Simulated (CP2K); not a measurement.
**AlGeH4F (SMILES [F][AlH][GeH3]) at GFN2-xTB**

Aim: the vertical electron affinity of AlGeH4F at GFN2-xTB, from 2 runs. 

The calculation is run with CP2K 2026.2.

3 further runs of the same task are left out: 3 set aside as unsound or not needed. Runs told in other sessions of the task aren't counted.

### 1 Starting point

AlGeH4F: 7 atoms, total charge 0, spin state singlet. As SMILES, `[F][AlH][GeH3]`. Geometry: relaxed at PBE0-D4/def2-TZVP.

Bond lengths: F1–Al2 1.652 Å, Al2–Ge3 2.469 Å, Al2–H4 1.581 Å, Ge3–H5 1.542 Å, Ge3–H6 1.538 Å, Ge3–H7 1.540 Å. Angles: F1–Al2–Ge3 116.9°, F1–Al2–H4 116.2°, Ge3–Al2–H4 126.9°, Al2–Ge3–H5 110.5°, Al2–Ge3–H6 112.6°, Al2–Ge3–H7 111.5°, H5–Ge3–H6 107.3°, H5–Ge3–H7 106.7°, H6–Ge3–H7 107.9°.

### 2 A single-point energy at GFN2-xTB

Contents of mol.inp:

```
&GLOBAL
    PROJECT mol
    RUN_TYPE ENERGY
    PRINT_LEVEL MEDIUM
&END GLOBAL
&FORCE_EVAL
    METHOD Quickstep
    &DFT
        CHARGE 0
        MULTIPLICITY 1
        &QS
            METHOD XTB
            EPS_DEFAULT 1.0E-10
            &XTB
                GFN_TYPE TBLITE
                &TBLITE
                    METHOD GFN2
                &END TBLITE
                CHECK_ATOMIC_CHARGES F
            &END XTB
        &END QS
        &POISSON
            PERIODIC NONE
            POISSON_SOLVER ANALYTIC
        &END POISSON
        ! SCF settings
        &SCF
            SCF_GUESS ATOMIC
            EPS_SCF 1.0E-07
            MAX_SCF 150
            ADDED_MOS 4
            &DIAGONALIZATION
                ALGORITHM STANDARD
            &END DIAGONALIZATION
            &MIXING
                METHOD DIRECT_P_MIXING
                ALPHA 0.4
            &END MIXING
        &END SCF
        &PRINT
            &MOMENTS
                PERIODIC F
                REFERENCE COM
                MAX_MOMENT 1
            &END MOMENTS
            &MO ON
                ENERGIES T
                OCCUPATION_NUMBERS T
                NDIGITS 6
                &EACH
                    QS_SCF 0
                &END EACH
                ADD_LAST NUMERIC
            &END MO
            &HIRSHFELD OFF
            &END HIRSHFELD
        &END PRINT
    &END DFT
    ! structure
    &SUBSYS
        ! box in angstrom
        &CELL
            ABC [angstrom] 20 20.5 18.5
            PERIODIC NONE
        &END CELL
        &COORD
            SCALED T
            F    0.40086750   0.44627561   0.54962703
            Al   0.47639250   0.45411463   0.51449730
            Ge   0.52237750   0.56569512   0.50737838
            H    0.51116750   0.38910000   0.48805405
            H    0.50575250   0.59686098   0.43370811
            H    0.49414750   0.61090000   0.56629189
            H    0.59913250   0.56569024   0.51426486
        &END COORD
    &END SUBSYS
&END FORCE_EVAL
```

Command:

```bash
$ OMP_NUM_THREADS=1 cp2k.psmp -i mol.inp -o mol.out
```

Log:

```text
CP2K| version string:                                       CP2K version 2026.2
[...]
 GLOBAL| Method name                                                        CP2K
[...]
 GLOBAL| Run type                                                         ENERGY
[...]
                             - Atoms:                                          7
[...]
                             - Spherical basis functions:                     26
[...]
 Number of electrons:                                                         18
[...]
  *** SCF run converged in    20 steps ***
[...]
  Fermi energy:                                                -0.26972865123267
[...]
 TB_DIPOLE| Moment [Debye]          1.14824352       1.08141461      -0.29616405
 TB_DIPOLE| Derivative [a.u.]       0.00000000       0.00000000       0.00000000
[...]
 ENERGY| Total FORCE_EVAL ( QS ) energy [hartree]             -9.844794165293433
[...]
```

Run time: 0.28 s. Hardware: 1 thread of Arm Neoverse V1, shared host.

### 3 The doublet anion at the same level

Contents of run.inp:

```
&FORCE_EVAL
    METHOD Quickstep
    &DFT
        CHARGE -1
        MULTIPLICITY 2
        UKS T
        &QS
            METHOD XTB
            EPS_DEFAULT 1.0E-10
            &XTB
                GFN_TYPE TBLITE
                &TBLITE
                    METHOD GFN2
                &END TBLITE
                CHECK_ATOMIC_CHARGES F
            &END XTB
        &END QS
        &POISSON
            PERIODIC NONE
            POISSON_SOLVER ANALYTIC
        &END POISSON
        &SCF
            SCF_GUESS ATOMIC
            EPS_SCF 1.0E-07
            MAX_SCF 150
            ADDED_MOS 4
            &DIAGONALIZATION
                ALGORITHM STANDARD
            &END DIAGONALIZATION
            &MIXING
                METHOD DIRECT_P_MIXING
                ALPHA 0.4
            &END MIXING
            &SMEAR ON
                METHOD FERMI_DIRAC
                ELECTRONIC_TEMPERATURE [K] 300
                FIXED_MAGNETIC_MOMENT 1.0
            &END SMEAR
        &END SCF
        &PRINT
            &MOMENTS
                PERIODIC F
                REFERENCE COM
                MAX_MOMENT 1
            &END MOMENTS
            &MO ON
                ENERGIES T
                OCCUPATION_NUMBERS T
                NDIGITS 6
                &EACH
                    QS_SCF 0
                &END EACH
                ADD_LAST NUMERIC
            &END MO
            &HIRSHFELD OFF
            &END HIRSHFELD
        &END PRINT
    &END DFT
    &SUBSYS
        &CELL
            ABC 20 20.5 18.5
            PERIODIC NONE
        &END CELL
        &COORD
            SCALED T
            F    0.40086750   0.44627561   0.54962703
            Al   0.47639250   0.45411463   0.51449730
            Ge   0.52237750   0.56569512   0.50737838
            H    0.51116750   0.38910000   0.48805405
            H    0.50575250   0.59686098   0.43370811
            H    0.49414750   0.61090000   0.56629189
            H    0.59913250   0.56569024   0.51426486
        &END COORD
    &END SUBSYS
&END FORCE_EVAL
&GLOBAL
    PROJECT run
    RUN_TYPE ENERGY
    PRINT_LEVEL MEDIUM
&END GLOBAL
```

Command:

```bash
$ OMP_NUM_THREADS=1 cp2k.psmp -i run.inp > run.out 2>&1
```

Log:

```text
CP2K| version string:                                       CP2K version 2026.2
[...]
 GLOBAL| Method name                                                        CP2K
[...]
 GLOBAL| Run type                                                         ENERGY
[...]
                             - Atoms:                                          7
[...]
                             - Spherical basis functions:                     26
[...]
 Number of electrons:                                                         10
[...]
  *** SCF run converged in    25 steps ***
[...]
  Fermi energy:                                                -0.03537830695121
[...]
 TB_DIPOLE| Moment [Debye]          0.77225339       3.51494082       0.19755666
 TB_DIPOLE| Derivative [a.u.]       0.00000000       0.00000000       0.00000000
[...]
 ENERGY| Total FORCE_EVAL ( QS ) energy [hartree]             -9.978291232991564
[...]
```

Wall time 0.32 s (1 thread of Arm Neoverse V1, shared host).

### 4 Results

At GFN2-xTB:

| quantity | value |
| --- | --- |
| singlet AlGeH4F: total energy | -9.84479 Eh |
| singlet AlGeH4F: dipole moment (from atomic charges alone) | 1.60 D |
| singlet AlGeH4F: HOMO energy | -10.49 eV |
| singlet AlGeH4F: LUMO energy | -6.44 eV |
| singlet AlGeH4F: HOMO–LUMO gap | 4.04 eV |
| singlet AlGeH4F: dispersion energy | -7.59 kJ/mol |
| doublet anion: total energy | -9.97829 Eh |
| doublet anion: HOMO energy (highest over α and β) | -0.85 eV |
| doublet anion: LUMO energy (lowest over α and β) | -0.44 eV |
| doublet anion: dispersion energy | -12.33 kJ/mol |
| vertical electron affinity (to the doublet anion) | 3.633 eV |

At fixed nuclei the extra electron is bound by 3.63 eV (84 kcal/mol). A minimal valence basis can't be trusted even for the sign of an electron affinity. No empirical shift is applied, and without it xTB methods put this difference several eV too high. The dipole (singlet AlGeH4F) comes from point charges on the atoms alone, without atomic dipoles, so it is partial.
